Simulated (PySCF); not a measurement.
# A gas-phase reaction: GeH6O2Si + Br2 → BrGeH5O2Si + BrH, part 2 of 2

PySCF 2.14.0. Atoms count from 0, parts from 1. Earlier steps stand in the parts before.

## 4. Energies of the species: OPBE-D3(BJ)/pcseg-1

The job: settings as JSON, then the geometry in Å.

```
{"job": {"kind": "react", "xc": "OPBE", "basis": "pcseg-1", "disp": "d3bj", "scf": {"conv": 1e-07}}, "charge": 0, "multiplicity": 1}
-1 GeH6O2Si charge 0 multiplicity 1
O      0.164740     1.826860    -0.626880
Si    -0.246600     0.656750     0.408080
O     -1.866590     0.509570     0.301080
Ge     0.905630    -1.211130    -0.342420
H     -0.379800     2.605730    -0.706910
H      0.081320     1.039640     1.785030
H     -2.319550    -0.202400     0.740840
H      1.279820    -1.262080    -1.790330
H      0.177010    -2.512810    -0.133980
H      2.204020    -1.450120     0.365490

-1 Br2 charge 0 multiplicity 1
Br     1.140650     0.004120    -0.008290
Br    -1.140650    -0.004120     0.008290

+1 BrGeH5O2Si charge 0 multiplicity 1
O      0.481640     1.111000     1.497390
Si    -0.313080     0.600510     0.196970
O     -1.841540     0.302400     0.644040
Ge     0.901400    -1.177920    -0.628480
Br    -0.409330     2.248100    -1.307820
H      0.111870     1.741990     2.111250
H     -2.524530     0.064850     0.024100
H      1.251970    -1.017120    -2.073230
H      0.152560    -2.471850    -0.548580
H      2.189040    -1.401960     0.084370

+1 BrH charge 0 multiplicity 1
Br     0.700730     0.003960    -0.007970
H     -0.700730    -0.003960     0.007970
```

Method: OPBE-D3(BJ)/pcseg-1 reaction energy of separated species, gas phase.

What it wrote:

```text
species 1 (GeH6O2Si)
final grid: 79616 points
cycle   1  E = -2520.6265989961  dE = -1.612e-01  |g| = 9.696e-01  |ddm| = 3.297e+00
cycle   2  E = -2520.0372242647  dE =  5.894e-01  |g| = 1.941e+00  |ddm| = 3.044e+00
cycle   3  E = -2520.8006321955  dE = -7.634e-01  |g| = 1.032e-01  |ddm| = 2.444e+00
cycle   4  E = -2520.8034316732  dE = -2.799e-03  |g| = 5.082e-02  |ddm| = 2.101e-01
cycle   5  E = -2520.8039089643  dE = -4.773e-04  |g| = 2.756e-02  |ddm| = 6.885e-02
cycle   6  E = -2520.8040584404  dE = -1.495e-04  |g| = 3.641e-03  |ddm| = 2.613e-02
cycle   7  E = -2520.8040622464  dE = -3.806e-06  |g| = 8.294e-04  |ddm| = 5.884e-03
cycle   8  E = -2520.8040625235  dE = -2.771e-07  |g| = 1.630e-04  |ddm| = 1.370e-03
cycle   9  E = -2520.8040625326  dE = -9.102e-09  |g| = 4.915e-05  |ddm| = 2.933e-04
converged SCF energy = -2520.8040625326

species 2 (Br2)
final grid: 26152 points
cycle   1  E = -5149.1937883980  dE = -2.076e+00  |g| = 6.976e-02  |ddm| = 1.811e+00
cycle   2  E = -5149.1952317420  dE = -1.443e-03  |g| = 2.845e-02  |ddm| = 1.372e-01
cycle   3  E = -5149.1953991503  dE = -1.674e-04  |g| = 1.768e-02  |ddm| = 5.453e-02
cycle   4  E = -5149.1955057283  dE = -1.066e-04  |g| = 7.665e-04  |ddm| = 2.214e-02
cycle   5  E = -5149.1955058521  dE = -1.238e-07  |g| = 2.434e-05  |ddm| = 1.440e-03
cycle   6  E = -5149.1955058522  dE = -1.619e-10  |g| = 1.171e-06  |ddm| = 4.143e-05
converged SCF energy = -5149.1955058522

species 3 (BrGeH5O2Si)
final grid: 87320 points
cycle   1  E = -5094.6958616323  dE = -1.077e+00  |g| = 9.630e-01  |ddm| = 3.545e+00
cycle   2  E = -5094.1018411030  dE =  5.940e-01  |g| = 1.946e+00  |ddm| = 2.887e+00
cycle   3  E = -5094.8654293550  dE = -7.636e-01  |g| = 1.406e-01  |ddm| = 2.299e+00
cycle   4  E = -5094.8704623389  dE = -5.033e-03  |g| = 6.659e-02  |ddm| = 3.475e-01
cycle   5  E = -5094.8716646189  dE = -1.202e-03  |g| = 2.523e-02  |ddm| = 1.255e-01
cycle   6  E = -5094.8718103788  dE = -1.458e-04  |g| = 7.548e-03  |ddm| = 3.213e-02
cycle   7  E = -5094.8718211449  dE = -1.077e-05  |g| = 2.521e-03  |ddm| = 1.000e-02
cycle   8  E = -5094.8718227807  dE = -1.636e-06  |g| = 5.216e-04  |ddm| = 3.408e-03
cycle   9  E = -5094.8718228722  dE = -9.148e-08  |g| = 1.092e-04  |ddm| = 8.808e-04
converged SCF energy = -5094.8718228722

species 4 (BrH)
final grid: 18448 points
cycle   1  E = -2575.2009957180  dE = -1.107e+00  |g| = 1.384e-01  |ddm| = 1.199e+00
cycle   2  E = -2575.1995333454  dE =  1.462e-03  |g| = 1.594e-01  |ddm| = 4.558e-01
cycle   3  E = -2575.2079156367  dE = -8.382e-03  |g| = 1.247e-02  |ddm| = 2.364e-01
cycle   4  E = -2575.2079648859  dE = -4.925e-05  |g| = 4.641e-03  |ddm| = 2.111e-02
cycle   5  E = -2575.2079720919  dE = -7.206e-06  |g| = 1.397e-04  |ddm| = 5.664e-03
cycle   6  E = -2575.2079720983  dE = -6.497e-09  |g| = 2.965e-05  |ddm| = 3.151e-04
converged SCF energy = -2575.2079720983

Reaction energy = -53.513 kcal/mol
```

It took 17 s on 1 thread of Arm Neoverse V2, shared host; peak memory 0.45 GiB.

Reaction energy at this level: -53.51 kcal/mol.

## 5. Reaction energy: SCAN/def2-TZVP

The job, as its differences from that of step 4:

```diff
@@ -1,2 +1,2 @@
-{"job": {"kind": "react", "xc": "OPBE", "basis": "pcseg-1", "disp": "d3bj", "scf": {"conv": 1e-07}}, "charge": 0, "multiplicity": 1}
+{"job": {"kind": "react", "xc": "SCAN", "basis": "def2-TZVP"}, "charge": 0, "multiplicity": 1}
 -1 GeH6O2Si charge 0 multiplicity 1
```

With the program's defaults for keys left out, this is: SCAN/def2-TZVP reaction energy of separated species, gas phase.

What it wrote:

```text
species 1 (GeH6O2Si)
coarse grid: 39024 points
cycle   1  E = -2520.5857167207  dE = -9.453e-02  |g| = 1.340e+00  |ddm| = 2.437e+00
cycle   2  E = -2519.8653381040  dE =  7.204e-01  |g| = 2.349e+00  |ddm| = 2.110e+00
cycle   3  E = -2520.8194736665  dE = -9.541e-01  |g| = 2.773e-01  |ddm| = 1.719e+00
cycle   4  E = -2520.8329667005  dE = -1.349e-02  |g| = 9.426e-02  |ddm| = 1.960e-01
cycle   5  E = -2520.8337181665  dE = -7.515e-04  |g| = 2.783e-02  |ddm| = 5.512e-02
cycle   6  E = -2520.8338347416  dE = -1.166e-04  |g| = 1.385e-02  |ddm| = 2.445e-02
cycle   7  E = -2520.8338659745  dE = -3.123e-05  |g| = 4.388e-03  |ddm| = 9.638e-03
cycle   8  E = -2520.8338693684  dE = -3.394e-06  |g| = 5.514e-04  |ddm| = 3.513e-03
final grid: 79616 points
cycle   9  E = -2520.8385272602  dE = -1.801e-04  |g| = 6.132e-02  |ddm| = 6.659e-02
cycle  10  E = -2520.8382778278  dE =  2.494e-04  |g| = 8.208e-02  |ddm| = 5.609e-02
cycle  11  E = -2520.8388015525  dE = -5.237e-04  |g| = 4.066e-03  |ddm| = 3.378e-02
cycle  12  E = -2520.8388035253  dE = -1.973e-06  |g| = 1.468e-03  |ddm| = 3.293e-03
cycle  13  E = -2520.8388039061  dE = -3.808e-07  |g| = 2.302e-04  |ddm| = 9.814e-04
cycle  14  E = -2520.8388039133  dE = -7.227e-09  |g| = 9.270e-05  |ddm| = 2.186e-04
cycle  15  E = -2520.8388039156  dE = -2.360e-09  |g| = 1.435e-05  |ddm| = 9.576e-05
cycle  16  E = -2520.8388039157  dE = -3.593e-11  |g| = 8.023e-06  |ddm| = 1.480e-05
converged SCF energy = -2520.8388039157

species 2 (Br2)
coarse grid: 14664 points
cycle   1  E = -5148.6166189140  dE = -1.959e+00  |g| = 4.534e-01  |ddm| = 1.660e+00
cycle   2  E = -5148.6205448690  dE = -3.926e-03  |g| = 3.588e-01  |ddm| = 3.224e-01
cycle   3  E = -5148.6289366583  dE = -8.392e-03  |g| = 2.918e-02  |ddm| = 1.762e-01
cycle   4  E = -5148.6291028563  dE = -1.662e-04  |g| = 1.033e-02  |ddm| = 3.181e-02
cycle   5  E = -5148.6291310351  dE = -2.818e-05  |g| = 9.171e-04  |ddm| = 8.291e-03
cycle   6  E = -5148.6291312153  dE = -1.803e-07  |g| = 1.704e-04  |ddm| = 1.109e-03
final grid: 26152 points
cycle   7  E = -5148.6709760250  dE = -1.136e-04  |g| = 3.864e-02  |ddm| = 5.047e-02
cycle   8  E = -5148.6709895109  dE = -1.349e-05  |g| = 3.446e-02  |ddm| = 3.403e-02
cycle   9  E = -5148.6710709220  dE = -8.141e-05  |g| = 1.494e-03  |ddm| = 1.751e-02
cycle  10  E = -5148.6710715181  dE = -5.960e-07  |g| = 1.298e-04  |ddm| = 1.262e-03
cycle  11  E = -5148.6710715221  dE = -3.995e-09  |g| = 2.113e-05  |ddm| = 1.553e-04
cycle  12  E = -5148.6710715221  dE = -7.276e-11  |g| = 4.998e-07  |ddm| = 2.926e-05
converged SCF energy = -5148.6710715221

species 3 (BrGeH5O2Si)
coarse grid: 43880 points
cycle   1  E = -5094.3707088976  dE = -9.427e-01  |g| = 1.371e+00  |ddm| = 2.685e+00
cycle   2  E = -5093.6250099960  dE =  7.457e-01  |g| = 2.390e+00  |ddm| = 2.053e+00
cycle   3  E = -5094.6022128488  dE = -9.772e-01  |g| = 3.137e-01  |ddm| = 1.692e+00
cycle   4  E = -5094.6210653029  dE = -1.885e-02  |g| = 1.070e-01  |ddm| = 2.603e-01
cycle   5  E = -5094.6221566828  dE = -1.091e-03  |g| = 3.262e-02  |ddm| = 7.089e-02
cycle   6  E = -5094.6222939191  dE = -1.372e-04  |g| = 1.312e-02  |ddm| = 2.848e-02
cycle   7  E = -5094.6223247904  dE = -3.087e-05  |g| = 5.308e-03  |ddm| = 1.132e-02
cycle   8  E = -5094.6223292724  dE = -4.482e-06  |g| = 1.206e-03  |ddm| = 3.575e-03
final grid: 87320 points
cycle   9  E = -5094.6478678745  dE = -2.168e-04  |g| = 6.845e-02  |ddm| = 8.544e-02
cycle  10  E = -5094.6475288547  dE =  3.390e-04  |g| = 8.816e-02  |ddm| = 6.871e-02
cycle  11  E = -5094.6482326988  dE = -7.038e-04  |g| = 5.539e-03  |ddm| = 4.326e-02
cycle  12  E = -5094.6482391109  dE = -6.412e-06  |g| = 1.323e-03  |ddm| = 4.807e-03
cycle  13  E = -5094.6482395041  dE = -3.932e-07  |g| = 3.065e-04  |ddm| = 1.252e-03
cycle  14  E = -5094.6482395194  dE = -1.536e-08  |g| = 9.783e-05  |ddm| = 2.821e-04
cycle  15  E = -5094.6482395210  dE = -1.538e-09  |g| = 3.089e-05  |ddm| = 9.476e-05
cycle  16  E = -5094.6482395211  dE = -1.737e-10  |g| = 9.605e-06  |ddm| = 2.191e-05
converged SCF energy = -5094.6482395211

species 4 (BrH)
coarse grid: 9808 points
cycle   1  E = -2574.9121142477  dE = -1.056e+00  |g| = 2.947e-01  |ddm| = 1.085e+00
cycle   2  E = -2574.9155171763  dE = -3.403e-03  |g| = 1.880e-01  |ddm| = 2.576e-01
cycle   3  E = -2574.9193948352  dE = -3.878e-03  |g| = 3.299e-02  |ddm| = 1.233e-01
cycle   4  E = -2574.9197268555  dE = -3.320e-04  |g| = 4.063e-03  |ddm| = 2.710e-02
cycle   5  E = -2574.9197300206  dE = -3.165e-06  |g| = 1.607e-03  |ddm| = 5.079e-03
final grid: 18448 points
cycle   6  E = -2574.9404570647  dE = -5.886e-05  |g| = 2.701e-02  |ddm| = 3.695e-02
cycle   7  E = -2574.9404525365  dE =  4.528e-06  |g| = 2.579e-02  |ddm| = 2.502e-02
cycle   8  E = -2574.9405065661  dE = -5.403e-05  |g| = 1.487e-03  |ddm| = 1.440e-02
cycle   9  E = -2574.9405072737  dE = -7.076e-07  |g| = 1.954e-04  |ddm| = 1.510e-03
cycle  10  E = -2574.9405072839  dE = -1.017e-08  |g| = 2.662e-05  |ddm| = 1.747e-04
cycle  11  E = -2574.9405072840  dE = -1.528e-10  |g| = 1.623e-06  |ddm| = 3.096e-05
converged SCF energy = -2574.9405072840

Reaction energy = -49.492 kcal/mol
```

Wall time 74 s (1 thread of Arm Neoverse V2, shared host); peak memory 0.48 GiB.

Reaction energy at this level: -49.49 kcal/mol.

## 6. Side by side

Energies in kcal/mol, with wall time:

| run | reaction | time |
| --- | --- | --- |
| PBE0-D3(BJ)/def2-SVPD | -53.06 | 22 s |
| r2SCAN-D4/def2-SVPD | -53.62 | 46 s |
| OPBE-D3(BJ)/pcseg-1 | -53.51 | 17 s |
| SCAN/def2-TZVP | -49.49 | 74 s |

## 7. What came out

What follows sums up all 2 parts.

```
                                                quantity                      value
                 reaction energy (PBE0-D3(BJ)/def2-SVPD)            -53.06 kcal/mol
                     ΔH, ΔG at 298 K (xTB thermal terms)      -53.5, -53.0 kcal/mol
range of the reaction energy over the runs of this table  -53.62 to -49.49 kcal/mol
```

What this shows: The reaction is exothermic by 53.5 kcal/mol in the gas phase; dispersion gives -0.99, and xTB itself gave -23.12 for the electronic energy (xTB energies and thermal terms come from the earlier relaxation of each species, not shown). No barrier was sought. xTB and this level differ widely in the electronic energy, so what comes from xTB (the thermal terms above all) is less safe here. The reaction energy runs from -53.62 (r2SCAN-D4/def2-SVPD) to -49.49 kcal/mol (SCAN/def2-TZVP). Some runs hold a dispersion term and some don't.
